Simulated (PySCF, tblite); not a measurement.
**C₅H₁₂AlBrS: geometry, infrared bands and NMR shifts**

Aim: predict the infrared bands and NMR shifts of C₅H₁₂AlBrS (`C[S+](C)[AlH2-][C@@H]1C[C@@H]1Br`).

The runs use tblite 0.8.0 and PySCF 2.14.0, with density-fitted response routines of our own; the level of theory stands in each step. All values are computed, except where a source is named. Atoms count from 0, in the outputs and in this text.

## Step 1: Starting geometry

20 atoms, charge 0, multiplicity 1; geometry from: force field or distance geometry start.

Bonds of the start (Å): C0–S1 1.76, S1–C2 1.77, S1–Al3 2.24, Al3–C4 1.99, C4–C5 1.53, C5–C6 1.50, C6–Br7 1.91, C6–C4 1.50, C0–H8 1.11, C0–H9 1.11, C0–H10 1.12, C2–H11 1.12, C2–H12 1.10, C2–H13 1.11, Al3–H14 1.59, Al3–H15 1.60, C4–H16 1.11, C5–H17 1.11, C5–H18 1.11, C6–H19 1.13.

## Step 2: Relaxing the molecule with GFN2-xTB

What the job is given:

```
{"job": {"kind": "relax", "xc": "GFN2-xTB", "basis": "xTB"}, "charge": 0, "multiplicity": 1}
C     -2.871800     1.304500    -0.065400
S     -1.678700     0.101100     0.410600
C     -2.242100    -1.490400    -0.109500
Al     0.295100     0.620600    -0.513200
C      1.830600     0.051100     0.612900
C      3.157400     0.488100     0.000100
C      2.815400    -0.968600     0.123500
Br     2.479600    -2.007200    -1.447100
H     -2.413400     2.178400    -0.571300
H     -3.609900     0.864100    -0.774900
H     -3.459200     1.604600     0.845300
H     -2.626500    -1.449700    -1.160000
H     -1.485200    -2.278200     0.011100
H     -3.091900    -1.773400     0.554400
H      0.394700     0.099900    -2.016200
H      0.321400     2.219600    -0.586500
H      1.731200     0.099200     1.715500
H      3.141900     0.868200    -1.044800
H      3.826800     0.978300     0.736600
H      3.479400    -1.499700     0.866300
```

Command:

```bash
> OMP_NUM_THREADS=1 python probes_run.py task.json out
```

The driver reads the jobs from task.json and runs them one after another.

Standard output:

```text
step      E/eV     max force
  0    -684.65643    3.250
  1    -685.07176    2.373
  2    -685.31824    1.091
  3    -685.39887    0.655
  4    -685.46358    0.600
  5    -685.48535    0.450
  6    -685.50153    0.286
  7    -685.51658    0.266
  8    -685.52644    0.216
  9    -685.53237    0.222
 10    -685.53793    0.203
 11    -685.54410    0.174
 12    -685.55078    0.205
 13    -685.55799    0.235
 14    -685.56529    0.198
 15    -685.57276    0.201
 16    -685.58066    0.265
 17    -685.58898    0.254
 18    -685.59751    0.236
 19    -685.60560    0.226
 20    -685.61343    0.202
 21    -685.62265    0.252
 22    -685.63447    0.263
 23    -685.64752    0.286
 24    -685.65817    0.259
 25    -685.66470    0.156
 26    -685.66874    0.149
 27    -685.67256    0.130
 28    -685.67655    0.154
 29    -685.68024    0.133
 30    -685.68405    0.156
 31    -685.68864    0.174
 32    -685.69397    0.170
 33    -685.69909    0.180
 34    -685.70335    0.159
 35    -685.70633    0.124
 36    -685.70885    0.118
 37    -685.71105    0.119
 38    -685.71324    0.135
 39    -685.71569    0.148
 40    -685.71815    0.136
 41    -685.71993    0.089
 42    -685.72108    0.085
 43    -685.72219    0.093
 44    -685.72403    0.164
 45    -685.72722    0.213
 46    -685.73171    0.230
 47    -685.73630    0.186
 48    -685.74038    0.145
 49    -685.74458    0.165
 50    -685.74938    0.204
 51    -685.75485    0.195
 52    -685.76130    0.251
 53    -685.77007    0.268
 54    -685.78315    0.391
 55    -685.77964    0.517
 56    -685.80795    0.441
 57    -685.82103    0.338
 58    -685.84217    0.311
 59    -685.85198    0.305
 60    -685.86341    0.254
 61    -685.87700    0.247
 62    -685.88450    0.256
 63    -685.89846    0.277
 64    -685.91426    0.251
 65    -685.92782    0.256
 66    -685.93799    0.284
 67    -685.94574    0.198
 68    -685.95715    0.199
 69    -685.96756    0.268
 70    -685.98473    0.341
 71    -686.00596    0.381
 72    -686.03153    0.388
 73    -686.05606    0.452
 74    -686.07118    0.441
 75    -686.09650    0.252
 76    -686.11232    0.253
 77    -686.12329    0.255
 78    -686.13509    0.248
 79    -686.15020    0.283
 80    -686.16556    0.246
 81    -686.17637    0.236
 82    -686.18504    0.185
 83    -686.19222    0.173
 84    -686.19824    0.167
 85    -686.20228    0.170
 86    -686.20545    0.135
 87    -686.20858    0.125
 88    -686.21289    0.115
 89    -686.21572    0.159
 90    -686.21920    0.131
 91    -686.22232    0.111
 92    -686.22523    0.111
 93    -686.22762    0.113
 94    -686.23002    0.102
 95    -686.23232    0.106
 96    -686.23453    0.144
 97    -686.23661    0.164
 98    -686.23894    0.140
 99    -686.24114    0.090
100    -686.24261    0.109
101    -686.24367    0.098
102    -686.24480    0.089
103    -686.24640    0.086
104    -686.24776    0.075
105    -686.24926    0.074
106    -686.25035    0.081
107    -686.25121    0.073
108    -686.25192    0.057
109    -686.25269    0.056
110    -686.25351    0.057
111    -686.25421    0.047
112    -686.25468    0.039
113    -686.25499    0.034
114    -686.25524    0.030
115    -686.25544    0.029
116    -686.25560    0.030
117    -686.25576    0.035
118    -686.25599    0.035
119    -686.25636    0.044
120    -686.25688    0.058
121    -686.25749    0.053
122    -686.25814    0.059
123    -686.25880    0.065
124    -686.25959    0.084
125    -686.26030    0.076
126    -686.26098    0.060
127    -686.26139    0.050
128    -686.26191    0.049
129    -686.26246    0.041
130    -686.26305    0.061
131    -686.26339    0.048
132    -686.26381    0.056
133    -686.26416    0.043
134    -686.26493    0.033
135    -686.26508    0.039
136    -686.26530    0.036
137    -686.26550    0.032
138    -686.26569    0.045
139    -686.26591    0.047
140    -686.26612    0.036
141    -686.26630    0.030
142    -686.26646    0.035
143    -686.26662    0.032
144    -686.26681    0.033
145    -686.26703    0.034
146    -686.26725    0.028
147    -686.26740    0.029
148    -686.26751    0.031
149    -686.26761    0.022
150    -686.26773    0.022
151    -686.26786    0.020
152    -686.26795    0.025
153    -686.26804    0.019
154    -686.26809    0.018
155    -686.26814    0.014
156    -686.26817    0.016
157    -686.26820    0.013
158    -686.26823    0.012
159    -686.26826    0.015
160    -686.26828    0.013
161    -686.26830    0.009
```

Hardware: 1 thread of Arm Neoverse V2, shared host.

Relaxation path: (not every step is listed)

```
step  energy from step 0 (eV)  largest force (eV/Å)
   0                   0.0000                3.2498
   1                  -0.4153                2.3730
   2                  -0.6618                1.0914
   3                  -0.7424                0.6553
   4                  -0.8071                0.5999
   5                  -0.8289                0.4497
   6                  -0.8451                0.2859
   7                  -0.8601                0.2664
   8                  -0.8700                0.2155
  22                  -0.9780                0.2630
  36                  -1.0524                0.1177
  50                  -1.0929                0.2036
  64                  -1.2578                0.2508
  78                  -1.4787                0.2483
  92                  -1.5688                0.1113
 106                  -1.5939                0.0812
 120                  -1.6005                0.0575
 134                  -1.6085                0.0329
 148                  -1.6111                0.0308
 156                  -1.6117                0.0158
 157                  -1.6118                0.0127
 158                  -1.6118                0.0120
 159                  -1.6118                0.0152
 160                  -1.6119                0.0132
 161                  -1.6119                0.0087
```

Close pairs (by a distance rule), those that changed most:

```
   bond  before (Å)  after (Å)  change (Å)
Al3–Br7       3.543      2.616      -0.926
 S1–Al3       2.240      2.453      +0.212
 C6–H19       1.129      1.080      -0.049
  C0–S1       1.760      1.806      +0.046
  S1–C2       1.767      1.811      +0.044
 C0–H10       1.124      1.085      -0.039
 C6–Br7       1.913      1.947      +0.035
 Al3–C4       1.988      2.020      +0.032
```

The end geometry stands in the next job.

## Step 3: Vibrational analysis with GFN2-xTB

What the job is given:

```
{"job": {"kind": "ir", "xc": "GFN2-xTB", "basis": "xTB"}, "charge": 0, "multiplicity": 1}
C     -2.622419     1.191336    -0.598623
S     -1.627171     0.504002     0.742541
C     -2.031274    -1.255285     0.597390
Al     0.308269     0.374223    -0.758667
C      1.612509    -0.601763     0.435184
C      2.725710     0.404008     0.695144
C      2.819662    -0.524580    -0.451586
Br     2.485264     0.254328    -2.204678
H     -2.200790     0.904685    -1.561494
H     -3.643436     0.835001    -0.501758
H     -2.594414     2.270685    -0.489191
H     -1.620257    -1.656731    -0.328695
H     -1.582119    -1.750323     1.452565
H     -3.109753    -1.374708     0.626036
H     -0.452914    -0.474660    -1.846956
H      0.380310     1.945300    -0.820317
H      1.631851    -1.456120     1.112037
H      2.529408     1.451409     0.478533
H      3.404780     0.257221     1.524970
H      3.581635    -1.287350    -0.515168
```

Standard output:

```text
mode    cm-1     km/mol
  1      41.4      2.54
  2      69.7      1.35
  3      81.1      1.01
  4     104.4      2.18
  5     119.5      0.28
  6     133.1      0.69
  7     147.5      1.10
  8     177.7      0.44
  9     196.2      2.13
 10     261.4      1.25
 11     275.0      6.17
 12     299.8      8.51
 13     341.9     45.65
 14     476.6     47.81
 15     519.3      4.77
 16     581.8      6.59
 17     710.2     29.90
 18     727.1     42.84
 19     742.4     46.18
 20     762.7    241.37
 21     796.2    616.11
 22     848.9     10.30
 23     893.0      1.45
 24     897.6     13.99
 25     905.6     13.26
 26     927.4      0.75
 27     962.3     12.13
 28     998.1     42.69
 29    1004.8     18.56
 30    1041.2      1.61
 31    1060.1      2.53
 32    1088.0      9.26
 33    1175.8     35.15
 34    1214.3     27.07
 35    1302.0     30.09
 36    1311.2      1.59
 37    1319.5      6.01
 38    1421.9      7.26
 39    1430.6      7.11
 40    1433.5      1.14
 41    1441.6      9.93
 42    1448.0     12.21
 43    1628.8    183.26
 44    1646.6    185.37
 45    2962.8     32.55
 46    2970.4      2.78
 47    2978.3      2.98
 48    2985.9      8.89
 49    3036.9      5.62
 50    3040.2      2.69
 51    3052.1      9.86
 52    3055.7      1.21
 53    3058.7      3.96
 54    3061.5     38.25
```

Hardware: 1 thread of Arm Neoverse V2, shared host.

The strongest bands and the atoms that carry them (share of the mass-weighted mode):

```
cm⁻¹  km/mol                                 atoms
 342    45.6                     Al3 57 %, S1 13 %
 477    47.8                    H15 43 %, H14 41 %
 727    42.8           H15 49 %, H14 18 %, C0 18 %
 742    46.2  H15 27 %, S1 21 %, C2 19 %, H14 14 %
 763   241.4           H14 34 %, H15 31 %, C0 10 %
 796   616.1                    H14 76 %, H15 18 %
1629   183.3                              H14 94 %
1647   185.4                              H15 94 %
```

## Step 4: Nuclear shieldings: PBE0/pcSseg-1

Same as in step 3 but for these lines:

```diff
@@ -1,2 +1,2 @@
-{"job": {"kind": "ir", "xc": "GFN2-xTB", "basis": "xTB"}, "charge": 0, "multiplicity": 1}
+{"job": {"kind": "nmr", "xc": "PBE0", "basis": "pcSseg-1"}, "charge": 0, "multiplicity": 1}
 C     -2.622419     1.191336    -0.598623
```

Method: GIAO PBE0/pcSseg-1 NMR shielding, non-relativistic, gas phase.

Standard output:

```text
coarse grid: 75568 points
cycle   1  E = -3411.3042774896  dE = -3.280e-01  |g| = 8.014e-01  |ddm| = 4.120e+00
cycle   2  E = -3411.2954211332  dE =  8.856e-03  |g| = 6.057e-01  |ddm| = 9.517e-01
cycle   3  E = -3411.3512744821  dE = -5.585e-02  |g| = 1.836e-01  |ddm| = 7.164e-01
cycle   4  E = -3411.3595443298  dE = -8.270e-03  |g| = 3.348e-02  |ddm| = 2.253e-01
cycle   5  E = -3411.3597722438  dE = -2.279e-04  |g| = 1.016e-02  |ddm| = 4.136e-02
cycle   6  E = -3411.3597978431  dE = -2.560e-05  |g| = 2.318e-03  |ddm| = 1.081e-02
cycle   7  E = -3411.3597988116  dE = -9.685e-07  |g| = 8.081e-04  |ddm| = 2.458e-03
final grid: 157216 points
cycle   8  E = -3411.3599154095  dE =  6.364e-08  |g| = 1.177e-03  |ddm| = 3.025e-03
cycle   9  E = -3411.3599149993  dE =  4.102e-07  |g| = 1.778e-03  |ddm| = 2.705e-03
cycle  10  E = -3411.3599157211  dE = -7.218e-07  |g| = 1.020e-04  |ddm| = 1.599e-03
cycle  11  E = -3411.3599157234  dE = -2.265e-09  |g| = 1.252e-05  |ddm| = 1.127e-04
cycle  12  E = -3411.3599157234  dE = -3.456e-11  |g| = 5.228e-06  |ddm| = 2.055e-05
converged SCF energy = -3411.3599157234

GIAO shielding tensors (ppm)
atom      isotropic    diamagn.    paramagn.     s11        s22        s33       span
  0 C      160.711     252.302     -91.590    144.299    150.678    187.157     42.858
  1 S      618.185    1059.243    -441.059    457.586    629.253    767.715    310.129
  2 C      160.159     252.689     -92.530    144.725    147.397    188.354     43.629
  3 Al     455.024     791.368    -336.344    363.004    461.890    540.178    177.175
  4 C      183.448     240.263     -56.815    136.227    187.059    227.057     90.829
  5 C      169.316     254.446     -85.131    136.741    162.036    209.170     72.429
  6 C      135.677     257.433    -121.756     76.592    117.273    213.166    136.574
  7 Br    2270.074    3125.828    -855.754   1845.725   2122.682   2841.815    996.089
  8 H       28.756      30.010      -1.254     22.968     29.594     33.707     10.739
  9 H       29.952      28.756       1.197     24.518     27.185     38.154     13.636
 10 H       29.552      29.506       0.045     24.882     25.791     37.982     13.100
 11 H       28.619      30.903      -2.283     23.239     29.071     33.548     10.309
 12 H       29.496      30.996      -1.499     25.012     26.477     37.000     11.989
 13 H       29.823      29.438       0.385     24.260     27.142     38.068     13.808
 14 H       27.378      29.546      -2.168     22.057     28.698     31.378      9.321
 15 H       27.486      29.473      -1.987     22.173     29.398     30.887      8.714
 16 H       31.783      30.724       1.059     25.446     27.909     41.995     16.549
 17 H       30.171      30.236      -0.065     24.547     29.485     36.480     11.933
 18 H       30.484      30.427       0.058     24.798     25.810     40.845     16.047
 19 H       27.784      31.344      -3.560     20.072     25.823     37.456     17.384
```

Run time: 93 s. Hardware: 1 thread of Arm Neoverse V2, shared host; peak memory 1 GiB.

Shifts follow as δ = σ(reference) − σ, with reference shieldings (ppm) from runs at the same level and on the same kind of geometry: ¹H TMS 31.72, ¹³C TMS 186.9, ³³S CS2 504, ²⁷Al AlH4- 490.0, ⁷⁹Br HBr 2622. The references are single molecules in the gas phase. Shifts against hydride references such as AlH4− lie on their own scale. Atoms listed in one row are averaged.

```csv
atoms,environment,σ (ppm),δ (ppm)
C6,three-membered-ring carbon bearing a halogen,135.7,51.2
C2,methyl carbon bonded to S,160.2,26.8
C0,methyl carbon bonded to S,160.7,26.2
C5,three-membered-ring carbon,169.3,17.6
C4,three-membered-ring carbon,183.4,3.5
H14,,27.38,4.34
H15,,27.49,4.23
H19,hydrogen on a three-membered-ring carbon bearing a halogen,27.78,3.93
"H11, H12, H13",hydrogen on a methyl carbon bonded to S,29.31,2.40
"H8, H9, H10",hydrogen on a methyl carbon bonded to S,29.42,2.30
H17,hydrogen on a three-membered-ring carbon,30.17,1.55
H18,hydrogen on a three-membered-ring carbon,30.48,1.23
H16,hydrogen on a three-membered-ring carbon,31.78,-0.07
S1,"sulfur bonded to 2 C, Al",618,-114
Al3,,455.0,34.9
Br7,,2270,352
```

The run also stored atomic charges by several schemes (e):

| atoms | Mulliken | IAO | Hirshfeld | ESP fit |
| --- | --- | --- | --- | --- |
| C0 | -0.37 | -0.50 | -0.10 | -0.43 |
| S1 | -0.10 | 0.28 | 0.15 | -0.03 |
| C2 | -0.37 | -0.50 | -0.10 | -0.44 |
| Al3 | 0.81 | 0.43 | 0.22 | 0.63 |
| C4 | -0.47 | -0.47 | -0.20 | -0.43 |
| C5 | -0.15 | -0.28 | -0.10 | -0.16 |
| C6 | -0.23 | -0.17 | -0.03 | -0.32 |
| Br7 | -0.15 | 0.07 | 0.08 | -0.02 |

Mayer bond orders: C0–S1 0.97, S1–C2 0.97, S1–Al3 0.30, Al3–C4 0.66, C4–C5 0.93, C5–C6 0.92, C6–Br7 0.93, C6–C4 0.93.

Ring of atoms C4, C5, C6: NICS(0) -41.6, NICS(1) -7.8, NICS(1)zz -22.8 ppm (means of both faces; NICS(1) differs between them: -9.4 and -6.2).

The two faces differ (NICS(1)zz -26.3 and -19.3 ppm).

In rings of three or four atoms NICS is ruled by the nearby σ bonds, so it says little on aromaticity.

## Step 5: Outcome

| quantity | value |
| --- | --- |
| strongest single infrared mode (GFN2-xTB) | 796 cm⁻¹, 616 km/mol |
| zero-point energy (GFN2-xTB) | 93.2 kcal/mol |
| ¹³C shifts against TMS (PBE0/pcSseg-1) | 51.2, 26.8, 26.2, 17.6, 3.5 ppm |
| ¹H shifts against TMS (PBE0/pcSseg-1, means over atoms taken as alike) | 4.34, 4.23, 3.93, 2.40, 2.30, 1.55, 1.23, -0.07 ppm |
| ³³S shifts against CS2 (PBE0/pcSseg-1) | -114 ppm |
| ²⁷Al shifts against AlH4- (PBE0/pcSseg-1) | 34.9 ppm |
| ⁷⁹Br shifts against HBr (PBE0/pcSseg-1) | 352 ppm |

**Reading.** Over 161 steps the energy fell by 1.612 eV; of the close pairs, Al3–Br7 changed most, 3.543 to 2.616 Å. No mode is imaginary among the 54: a minimum at this level. The strongest single mode, at 796 cm⁻¹, moves mainly H14. Unscaled tight-binding wavenumbers are off by several per cent, some by more. Its intensities can rank the bands wrongly. C6 stands next to heavy halogen, whose spin-orbit shielding this run leaves out, so the computed shift lies too far downfield, most of all for carbon beside Br or I. At PBE0/pcSseg-1: Shielding is most anisotropic at Br7 (span 996 ppm, paramagnetic term -856 ppm). Spin-orbit coupling is left out, which matters for shieldings and couplings at and beside the heavy atoms.
